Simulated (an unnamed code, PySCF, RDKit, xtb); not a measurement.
# Which structure has the formula SiNH2SF?

Only the formula SiNH2SF is given. Aim: find the structure of lowest free energy at 298.15 K, then its properties.

The funnel: GFN2-xTB relaxations, single points with a density functional, relaxations at B3LYP-D3(BJ)/def2-SVP, harmonic vibrations, and a last energy at a higher level. All values are calculated.

7 further runs of the same task are left out: 7 set aside as unsound or not needed.

### Step 1. Candidates

All bonding patterns within simple valence rules are listed by program: one Lewis structure each, at most two rings and one unusual centre or charged pair. O–O, O–halogen and N–halogen bonds and N–N–N chains are not drawn. That gives 40 candidates.

c045 F[S@@H]1N=[SiH]1; c088 FSN[SiH]; c108 N#[SH]=[SiH]F; c220 F/[SH]=N\[SiH] (triplet); c257 N=[Si](F)S; c299 N#[SiH-][SH+]F; c311 N[Si]#SF; c315 F/[SiH]=[NH+]/[S-]; c331 F[SiH2]N=S; c378 N#[Si-](F)[SH2+]; c385 N[S@](F)=[Si]; c417 F[S@@]1=[Si-][NH2+]1; c418 F[S@@]1=N[SiH2]1; c465 N[S@](F)=[Si] (triplet); c466 F[Si-]1[NH2+]S1; c484 N#S(F)=[SiH2]; c581 F[S@@]1=[SiH]N1; c592 F[Si][NH2+][S-]; c594 NS#[Si]F; c600 FSN[SiH] (triplet); c609 N=[SiH]SF; c620 F/[SH]=N/[SiH] (triplet); c627 F/[SiH]=N\S; c659 F/[SiH]=[NH+]\[S-]; c662 N=[Si]=[SH]F; c664 N=S=[SiH]F; c665 F[Si][NH2+][S-] (triplet); c679 N#S[SiH2]F; c719 F/[SH]=N/[SiH]; c733 F/[SH]=N\[SiH]; c735 N=[SH]#[Si]F; c761 N=S(F)#[SiH]; c766 F[Si@@H]1NS1; c768 F[Si]1=[SH]N1; c774 F[Si@@H]1N=[SH]1; c800 FSN=[SiH2]; c807 N[Si](F)=S; c839 F/[SiH]=N/S; c847 F[Si]NS (triplet); c974 F[Si]NS.

Candidates are built by distance geometry, with a force field where one applies, in up to four conformers (letters a to d). 8 starts with atoms placed at random are added, to find patterns that the rules miss.

### Step 2. Search with GFN2-xTB

All 58 starts are relaxed the same way. One of them, c581a (enumerated, embedded by distance geometry and MMFF94), in full:

start.xyz

```xyz
6
c581a
F     -1.358077     2.996091    -0.799524
N      0.132223     1.720261     0.621763
S     -0.349503     1.788041    -0.942025
Si    -0.988967     0.463152     0.664560
H     -0.332881    -0.776724     0.526491
H     -0.121662     2.520521     1.246022
```

Launch:

```sh
$ xtb start.xyz --gfn 2 --opt
```

Log, cut to the lines that bear on the results:

```text
* xtb version 6.7.1
[...]
          :  # basis functions                  30          :
[...]
          :  # electrons                        24          :
[...]
          :  Hamiltonian                  GFN2-xTB          :
[...]
          :  net charge                          0          :
          :  unpaired electrons                  0          :
[...]
   *** convergence criteria satisfied after 12 iterations ***
[...]
   *** GEOMETRY OPTIMIZATION CONVERGED AFTER 28 ITERATIONS ***
[...]
   *** convergence criteria satisfied after 3 iterations ***
[...]
         ::                     SUMMARY                     ::
         :::::::::::::::::::::::::::::::::::::::::::::::::::::
         :: total energy             -13.602361008611 Eh    ::
         :: gradient norm              0.000274973416 Eh/a0 ::
         :: HOMO-LUMO gap              2.233643361750 eV    ::
         ::.................................................::
         :: SCC energy               -13.651572795546 Eh    ::
         :: -> isotropic ES            0.026043465805 Eh    ::
         :: -> anisotropic ES         -0.006711403881 Eh    ::
         :: -> anisotropic XC         -0.003113277273 Eh    ::
         :: -> dispersion             -0.004035197661 Eh    ::
         :: repulsion energy           0.049211786935 Eh    ::
         :: add. restraining           0.000000000000 Eh    ::
         :: total charge               0.000000000000 e     ::
         :::::::::::::::::::::::::::::::::::::::::::::::::::::
[...]
        12        2.0000           -0.3428193              -9.3286 (HOMO)
        13                         -0.2607344              -7.0949 (LUMO)
[...]
     #   Z          covCN         q      C6AA      α(0)
     1   9          0.784    -0.274    12.026     4.096
     2   7          2.592    -0.314    28.084     7.871
     3  16          1.804     0.128   135.905    19.622
     4  14          1.836     0.381   185.048    28.909
     5   1          0.912    -0.066     4.505     3.320
     6   1          0.863     0.144     1.442     1.881
[...]
     #   Z sym  total        # sym  WBO       # sym  WBO       # sym  WBO
 ---------------------------------------------------------------------------
     1   9      1.088 --     3      1.007
     2   7      3.338 --     3      1.280     4      1.001     6      0.965
     3  16      2.351 --     2      1.280     1      1.007
     4  14      2.033 --     2      1.001     5      0.965
     5   1      0.996 --     4      0.965
     6   1      0.979 --     2      0.965
 ---------------------------------------------------------------------------
[...]
molecular dipole:
                 x           y           z       tot (Debye)
 q only:        0.486      -0.993       1.336
   full:        0.531      -0.616       0.857       3.003
molecular quadrupole (traceless):
[...]
          | TOTAL ENERGY              -13.602361008611 Eh   |
          | GRADIENT NORM               0.000274973416 Eh/α |
          | HOMO-LUMO GAP               2.233643361750 eV   |
           -------------------------------------------------
[...]
```

### Step 3. What the search left

57 of the 58 relaxations converged; 16 ended on a minimum already found. 41 distinct structures remain, the lowest 22 here:

| label | start | SMILES after | spin | energy (kcal/mol) | note |
| --- | --- | --- | --- | --- | --- |
| c807a | drawn | N[Si](F)=S | singlet | 0.0 |  |
| c257a | drawn | N=[Si](F)S | singlet | 19.0 |  |
| c774a | drawn | F/[SiH]=N/S | singlet | 32.0 | bonds changed |
| c766a | drawn | F[Si@@H]1NS1 | singlet | 32.0 |  |
| c627a | drawn | F/[SiH]=N\S | singlet | 34.5 |  |
| c070 | random | F/[SiH]=N\S | singlet | 37.3 |  |
| c331a | drawn | F[SiH2]N=S | singlet | 40.9 |  |
| c974b | drawn | F[Si]NS | singlet | 46.3 |  |
| c726 | random | F[Si]NS | singlet | 48.0 |  |
| c659a | drawn | F/[SiH]=[NH+]\[S-] | singlet | 52.2 |  |
| c846 | random and drawn | [F][Si]1[NH2][S]1 ‡ | singlet | 53.0 |  |
| c594a | drawn | [NH2][S][Si][F] ‡ | singlet | 53.9 |  |
| c609b | drawn | N=[SiH]SF | singlet | 59.8 |  |
| c378a | drawn | N#[Si]F.S | singlet | 62.7 | fell apart |
| c609a | drawn and random | N=[SiH]SF | singlet | 63.4 |  |
| c800b | drawn | FSN=[SiH2] | singlet | 64.4 |  |
| c800a | drawn | FSN=[SiH2] | singlet | 66.2 |  |
| c761a | drawn | N=S=[SiH]F | singlet | 69.7 | bonds changed |
| c311a | drawn | [NH2][Si][S][F] ‡ | singlet | 70.6 |  |
| c664a | drawn | N=S=[SiH]F | singlet | 71.9 |  |
| c600c | drawn | [F][SiH][NH][S] ‡ | triplet | 73.8 | bonds changed |
| c418a | drawn | F[S@@]1=N[SiH2]1 | singlet | 76.2 |  |

‡ marks the bonded skeleton alone, with all bonds drawn single: no Lewis structure was assigned that passes a check against the bond lengths.

GFN2-xTB has no spin polarisation, so it can't rank spin states and is rough for open shells.

### Step 4. Single points on the low minima

A choice of the minima (the low ones first, few conformers of a pattern, up to a cap) and the lowest that fell apart get a single point at r2SCAN-D4/def2-SVP on the tight-binding geometry, and one at HF/STO-3G for comparison. The lowest singlets are also tried as triplets at the same geometry (label ending in t). The first, c807a:

input.yaml

```yaml
crystal:
  periodic: [false, false, false]
  atoms:
    - {symbol: F, position_ang: [-0.848531, 2.702677, 1.555873]}
    - {symbol: N, position_ang: [-0.145537, 0.607251, 0.334801]}
    - {symbol: S, position_ang: [-1.403478, 3.087687, -1.568524]}
    - {symbol: Si, position_ang: [-0.805867, 2.136176, 0.055337]}
    - {symbol: H, position_ang: [0.034701, -0.055329, -0.396875]}
    - {symbol: H, position_ang: [0.108878, 0.276149, 1.252917]}
basis:
  gaussian:
    orbitals: def2-SVP
hamiltonian:
  xc: {name: r2SCAN}
  dispersion: d4
scf:
  lower_state_search: off
```

Launch:

```sh
$ dft run input.yaml --threads 1 --pin off --max-ram 2610MiB --events-out events.jsonl --progress --plain --runs-dir runs
```

Log, cut to the lines that bear on the results:

```text
Warning: RAYON_NUM_THREADS=1 ignored (pool sized by the plan → 1); use --threads N
Functional definition: r2SCAN
  name "r2SCAN"
[...]
837 factors; their error is unknown
[...]
mean field -22942.87371744 eV, -843.1350578776 hartree, gradient 1.5e-6 eV, S^2 0.000000; 0 other end points of the search recorded, 0 dependent functions left out
reference -22942.87372481 eV, -843.1350581483 hartree; 24, 24 occupied and 50, 50 virtual orbitals, 837 factors
Total energy: -22942.90512473 eV, -843.1362120743 hartree
Checks for a lower state left out: stability, starts, cluster_reference, orbital_swaps, neighbouring_geometries, increment
```

Wall time 1.5 s (1 thread of Arm Neoverse V2, shared host).

Relative energies in kcal/mol, each column from its lowest structure that stays in one piece:

```csv
label,SMILES,spin,GFN2-xTB,HF/STO-3G,r2SCAN-D4/def2-SVP
c807a,N[Si](F)=S,singlet,0.0,0.0,0.0
c257a,N=[Si](F)S,singlet,19.0,35.9,36.1
c766a,F[Si@@H]1NS1,singlet,32.0,20.2,50.1
c774a,F/[SiH]=N/S,singlet,32.0,58.7,78.0
c807at,N[Si](F)=S,triplet,–,–,110.5
c766at,F[Si@@H]1NS1,triplet,–,–,120.0
c378a,N#[Si]F.S,singlet,62.7,136.8,132.8
c257at,N=[Si](F)S,triplet,–,–,133.3
```

### Step 5. Relaxing the best candidates

3 candidates are relaxed at B3LYP-D3(BJ)/def2-SVP (chosen among the lowest in one piece). The first, c807a:

Edit input.yaml of step 4 so:

```diff
@@ -13,5 +13,7 @@
 hamiltonian:
-  xc: {name: r2SCAN}
-  dispersion: d4
+  xc: {name: B3LYP}
+  dispersion: d3bj
+relax:
+  f_tol: 0.003
 scf:
-  lower_state_search: off
+  lower_state_search: "off"
```

Launch:

```sh
$ dft run input.yaml --threads 1 --pin off --max-ram 2610MiB --events-out events.jsonl --progress --plain --runs-dir runs
```

Log, cut to the lines that bear on the results:

```text
Warning: RAYON_NUM_THREADS=1 ignored (pool sized by the plan → 1); use --threads N
[...]
Functional definition: B3LYP
  name "B3LYP"
[...]
746 factors; integrals over basis functions are off by at most 3.4e-4 eV
[...]
mean field -22947.00919295 eV, -843.2870337993 hartree, gradient 5.8e-6 eV, S^2 0.000000; 0 other end points of the search recorded, 0 dependent functions left out
[...]
reference -22947.00938667 eV, -843.2870409185 hartree; 24, 24 occupied and 50, 50 virtual orbitals, 746 factors
relax step   1: F+E_penalty+E_count = -22947.25737566 eV  Δ(F+E_penalty+E_count) = +0.000e0 eV  max|allowed force component| = 8.978e-1 eV/Å  Δτ_max = 0.0000 Å  (15 SCF iters, accepted)
[...]
relax step   7: F+E_penalty+E_count = -22947.30062146 eV  Δ(F+E_penalty+E_count) = -1.618e-5 eV  max|allowed force component| = 6.889e-3 eV/Å  Δτ_max = 0.0025 Å  (14 SCF iters, accepted)
[...]
relax step   8: F+E_penalty+E_count = -22947.30062483 eV  Δ(F+E_penalty+E_count) = -3.370e-6 eV  max|allowed force component| = 6.173e-4 eV/Å  Δτ_max = 0.0006 Å  (13 SCF iters, accepted)
Total energy: -22947.30081795 eV, -843.2977508206 hartree
Atom 0 at    -0.870177     2.763289     1.579554 Å, force     0.000040     0.000063     0.000359 eV/Å
Atom 1 at    -0.147166     0.611789     0.326388 Å, force     0.000267    -0.000617     0.000293 eV/Å
Atom 2 at    -1.371228     3.014284    -1.553506 Å, force    -0.000030     0.000006    -0.000060 eV/Å
Atom 3 at    -0.805946     2.143806     0.085979 Å, force    -0.000168     0.000291    -0.000481 eV/Å
Atom 4 at     0.017840    -0.028881    -0.442108 Å, force    -0.000044     0.000146    -0.000196 eV/Å
Atom 5 at     0.116844     0.250324     1.237222 Å, force    -0.000065     0.000111     0.000085 eV/Å
Dipole moment:     0.340785    -0.730593     0.324213 e Å
Checks for a lower state left out: stability, starts, cluster_reference, orbital_swaps, neighbouring_geometries, increment
```

It took 14 s on 1 thread of Arm Neoverse V2, shared host.

Energy change by step (eV): 0.0000, -0.0373, -0.0421, -0.0427, -0.0430, -0.0432, -0.0432, -0.0432.

After the run. Bond lengths: F1–Si4 1.618 Å, N2–Si4 1.685 Å, S3–Si4 1.940 Å, N2–H5 1.014 Å, N2–H6 1.015 Å. Angles: F1–Si4–N2 103.4°, F1–Si4–S3 126.6°, N2–Si4–S3 130.0°, Si4–N2–H5 122.0°, Si4–N2–H6 123.6°, H5–N2–H6 114.4°.

### Step 6. Ranking at B3LYP-D3(BJ)/def2-SVP

| label | spin | r2SCAN-D4/def2-SVP (kcal/mol) | B3LYP-D3(BJ)/def2-SVP, relaxed (kcal/mol) | time |
| --- | --- | --- | --- | --- |
| c807a | singlet | 0.0 | 0.0 | 14 s |
| c257a | singlet | 36.1 | 35.3 | 14 s |
| c766a | singlet | 50.1 | 47.8 | 16 s |

c807a: Bond lengths: F1–Si4 1.618 Å, N2–Si4 1.685 Å, S3–Si4 1.940 Å, N2–H5 1.014 Å, N2–H6 1.015 Å. Angles: F1–Si4–N2 103.4°, F1–Si4–S3 126.6°, N2–Si4–S3 130.0°, Si4–N2–H5 122.0°, Si4–N2–H6 123.6°, H5–N2–H6 114.4°.

c257a: Bond lengths: F1–Si4 1.618 Å, N2–Si4 1.584 Å, S3–Si4 2.103 Å, N2–H5 1.017 Å, S3–H6 1.355 Å. Angles: F1–Si4–N2 132.8°, F1–Si4–S3 105.3°, N2–Si4–S3 121.8°, Si4–N2–H5 125.6°, Si4–S3–H6 91.4°.

c766a: Bond lengths: F1–Si4 1.612 Å, N2–Si4 1.730 Å, S3–Si4 2.079 Å, Si4–H5 1.472 Å, N2–H6 1.024 Å. Angles: F1–Si4–N2 116.0°, F1–Si4–S3 120.9°, N2–Si4–S3 59.6°, F1–Si4–H5 107.2°, N2–Si4–H5 123.8°, S3–Si4–H5 123.1°, Si4–N2–H6 117.3°. A long bond or contact: N2–S3 1.916 Å.

### Step 7. Vibrations and thermal terms

The lowest few in one piece go on as finalists. Harmonic vibrations at B3LYP-D3(BJ)/def2-SVP test each finalist and give the zero-point energy and the thermal terms. The first, c807a:

input.yaml

```yaml
basis:
  gaussian:
    orbitals: def2-SVP
crystal:
  periodic: [false, false, false]
  atoms:
    - symbol: F
      position_ang: [-0.870177, 2.763289, 1.579554]
    - symbol: N
      position_ang: [-0.147166, 0.611789, 0.326388]
    - symbol: S
      position_ang: [-1.371228, 3.014284, -1.553506]
    - symbol: Si
      position_ang: [-0.805946, 2.143806, 0.085979]
    - symbol: H
      position_ang: [0.017840, -0.028881, -0.442108]
    - symbol: H
      position_ang: [0.116844, 0.250324, 1.237222]
scf:
  lower_state_search: off
phonons: {}
hamiltonian:
  xc: {name: B3LYP}
  dispersion: d3bj
```

Launch:

```sh
$ dft run input.yaml --threads 1 --pin off --max-ram 2610MiB --events-out events.jsonl --progress --plain --runs-dir runs
```

Log, cut to the lines that bear on the results:

```text
Warning: RAYON_NUM_THREADS=1 ignored (pool sized by the plan → 1); use --threads N
Functional definition: B3LYP
  name "B3LYP"
[...]
744 factors; integrals over basis functions are off by at most 3.4e-4 eV
[...]
mean field -22947.05016107 eV, -843.2885393499 hartree, gradient 5.2e-6 eV, S^2 0.000000; 0 other end points of the search recorded, 0 dependent functions left out
[...]
reference -22947.05035358 eV, -843.2885464246 hartree; 24, 24 occupied and 50, 50 virtual orbitals, 744 factors
[...]
744 factors; integrals over basis functions are off by at most 3.4e-4 eV
mean field -22947.05015531 eV, -843.2885391385 hartree, gradient 1.2e-6 eV, S^2 0.000000; 0 other end points of the search recorded, 0 dependent functions left out
[...]
reference -22947.05034783 eV, -843.2885462134 hartree; 24, 24 occupied and 50, 50 virtual orbitals, 744 factors
[...]
744 factors; integrals over basis functions are off by at most 3.4e-4 eV
[...]
reference -22947.05022582 eV, -843.2885417295 hartree; 24, 24 occupied and 50, 50 virtual orbitals, 744 factors
Total energy: -22947.30081447 eV, -843.2977506927 hartree
Atom 0 at    -0.870177     2.763289     1.579554 Å, force     0.000030     0.000082     0.000341 eV/Å
Atom 1 at    -0.147166     0.611789     0.326388 Å, force     0.000287    -0.000652     0.000346 eV/Å
Atom 2 at    -1.371228     3.014284    -1.553506 Å, force    -0.000038     0.000026    -0.000057 eV/Å
Atom 3 at    -0.805946     2.143806     0.085979 Å, force    -0.000159     0.000276    -0.000472 eV/Å
Atom 4 at     0.017840    -0.028881    -0.442108 Å, force    -0.000045     0.000144    -0.000215 eV/Å
Atom 5 at     0.116844     0.250324     1.237222 Å, force    -0.000074     0.000124     0.000057 eV/Å
Dipole moment:     0.340784    -0.730593     0.324211 e Å
Vibrations: 226.38 292.00 294.83 398.17 458.05 625.18 785.57 950.40 993.75 1516.45 3582.93 3691.52 cm⁻¹, zero-point energy 0.856436 eV
Checks for a lower state left out: stability, starts, cluster_reference, orbital_swaps, neighbouring_geometries, increment
```

Run time: 44 s. Hardware: 1 thread of Arm Neoverse V2, shared host.

### Step 8. Zero-point energy and free-energy terms

At 298.15 K and 1 atm, ideal gas, rigid rotor and harmonic oscillator:

| label | SMILES | spin | point group | lowest mode (cm⁻¹) | zero-point (kcal/mol) | G − E (kcal/mol) |
| --- | --- | --- | --- | --- | --- | --- |
| c807a | N[Si](F)=S | singlet | Cs | 226 | 19.7 | 1.8 |
| c257a | N=[Si](F)S | singlet | Cs | 206 | 16.9 | -1.2 |
| c766a | F[Si@@H]1NS1 | singlet | C1 | 216 | 17.7 | -0.4 |

Chiral structures get −RT ln 2 for their mirror image.

### Step 9. The final energy

Single points at CCSD(T)/def2-TZVP on the refined geometries decide the order.

c807a, CCSD(T)/def2-TZVP:

input.yaml

```yaml
crystal:
  periodic: [false, false, false]
  atoms:
    - {symbol: F, position_ang: [-0.870177, 2.763289, 1.579554]}
    - {symbol: N, position_ang: [-0.147166, 0.611789, 0.326388]}
    - {symbol: S, position_ang: [-1.371228, 3.014284, -1.553506]}
    - {symbol: Si, position_ang: [-0.805946, 2.143806, 0.085979]}
    - {symbol: H, position_ang: [0.017840, -0.028881, -0.442108]}
    - {symbol: H, position_ang: [0.116844, 0.250324, 1.237222]}
basis:
  gaussian:
    orbitals: def2-TZVP
correlation:
  method: ccsd_t
  frozen_orbitals: {S: 5, H: 0, Si: 5, "N": 1, F: 1}
```

Launch:

```sh
$ dft run input.yaml --threads 1 --pin off --max-ram 2610MiB --events-out events.jsonl --progress --plain --runs-dir runs
```

Log, cut to the lines that bear on the results:

```text
Warning: RAYON_NUM_THREADS=1 ignored (pool sized by the plan → 1); use --threads N
Functional definition: HF
  name "HF"
[...]
943 factors; integrals over basis functions are off by at most 1.2e-3 eV
[...]
mean field -22904.83932241 eV, -841.7373196409 hartree, gradient 7.8e-6 eV, S^2 0.000000; 0 other end points of the search recorded, 0 dependent functions left out
12 core orbitals not correlated: weight in the atoms' cores, before any rotation towards them, 1.000 or more for the frozen orbitals, at most 0.000 for the correlated occupied ones
reference -22904.83932241 eV, -841.7373196409 hartree; 12, 12 occupied and 124, 124 virtual orbitals, 943 factors
second order -19.80488721 eV of doubles, -0.00000000 eV of singles
cycle   1  -19.92484399 eV  change   -1.2e-1 eV  update   9.8e-2
[...]
cycle   9  -20.44924320 eV  change   -2.1e-5 eV  update   1.9e-5
perturbative correction -0.82881558 eV, -0.0304584107 hartree
Total energy: -22926.11738119 eV, -842.5192738784 hartree
```

Run time: 29 s. Hardware: 1 thread of Arm Neoverse V2, shared host; peak memory 0.91 GiB.

### Step 10. c257a at CCSD(T)/def2-TZVP

input.yaml

```yaml
crystal:
  periodic: [false, false, false]
  atoms:
    - {symbol: F, position_ang: [-2.205015, 2.634700, 0.243163]}
    - {symbol: N, position_ang: [-0.652189, 0.197139, 0.755219]}
    - {symbol: S, position_ang: [0.626876, 2.813404, -0.646366]}
    - {symbol: Si, position_ang: [-0.901484, 1.675796, 0.244009]}
    - {symbol: H, position_ang: [-1.346338, -0.403568, 1.191811]}
    - {symbol: H, position_ang: [1.512201, 1.798502, -0.501227]}
basis:
  gaussian:
    orbitals: def2-TZVP
correlation:
  method: ccsd_t
  frozen_orbitals: {S: 5, H: 0, Si: 5, "N": 1, F: 1}
```

Launch:

```sh
$ dft run input.yaml --threads 1 --pin off --max-ram 2610MiB --events-out events.jsonl --progress --plain --runs-dir runs
```

Log, cut to the lines that bear on the results:

```text
Warning: RAYON_NUM_THREADS=1 ignored (pool sized by the plan → 1); use --threads N
Functional definition: HF
  name "HF"
[...]
949 factors; integrals over basis functions are off by at most 1.1e-3 eV
[...]
mean field -22903.09615797 eV, -841.6732595294 hartree, gradient 2.3e-6 eV, S^2 0.000000; 0 other end points of the search recorded, 0 dependent functions left out
12 core orbitals not correlated: weight in the atoms' cores, before any rotation towards them, 1.000 or more for the frozen orbitals, at most 0.000 for the correlated occupied ones
reference -22903.09615797 eV, -841.6732595294 hartree; 12, 12 occupied and 124, 124 virtual orbitals, 949 factors
second order -20.04075753 eV of doubles, -0.00000000 eV of singles
cycle   1  -20.05195420 eV  change   -1.1e-2 eV  update   1.1e-1
[...]
cycle  10  -20.66302729 eV  change    2.1e-5 eV  update   1.9e-5
perturbative correction -0.87666677 eV, -0.0322169096 hartree
Total energy: -22924.63585204 eV, -842.4648286861 hartree
```

It took 30 s on 1 thread of Arm Neoverse V2, shared host; peak memory 0.92 GiB.

### Step 11. Putting it together

Energies in kcal/mol from c807a; G adds the thermal terms to the CCSD(T)/def2-TZVP energy. The columns left of the relaxed level are at the tight-binding geometries.

```csv
label,SMILES,spin,GFN2-xTB,HF/STO-3G,r2SCAN-D4/def2-SVP,B3LYP-D3(BJ)/def2-SVP,HF/def2-TZVP,MP2/def2-TZVP,CCSD(T)/def2-TZVP,G,share at equilibrium,T1
c807a,N[Si](F)=S,singlet,0.0,0.0,0.0,0.0,0.0,0.0,0.0,0.0,100.0 %,0.013
c257a,N=[Si](F)S,singlet,19.0,35.9,36.1,35.3,40.2,34.8,34.2,31.2,< 0.1 %,0.015
c766a,F[Si@@H]1NS1,singlet,32.0,20.2,50.1,47.8,51.7,46.8,44.9,42.7,< 0.1 %,0.014
```

Lowest found: c807a, `N[Si](F)=S`, a singlet of point group Cs. Bond lengths: F1–Si4 1.618 Å, N2–Si4 1.685 Å, S3–Si4 1.940 Å, N2–H5 1.014 Å, N2–H6 1.015 Å. Angles: F1–Si4–N2 103.4°, F1–Si4–S3 126.6°, N2–Si4–S3 130.0°, Si4–N2–H5 122.0°, Si4–N2–H6 123.6°, H5–N2–H6 114.4°.

```xyz
6

F    -0.8702    2.7633    1.5796
N    -0.1472    0.6118    0.3264
S    -1.3712    3.0143   -1.5535
Si   -0.8059    2.1438    0.0860
H     0.0178   -0.0289   -0.4421
H     0.1168    0.2503    1.2372
```

(Part 1 of 2 ends here.)
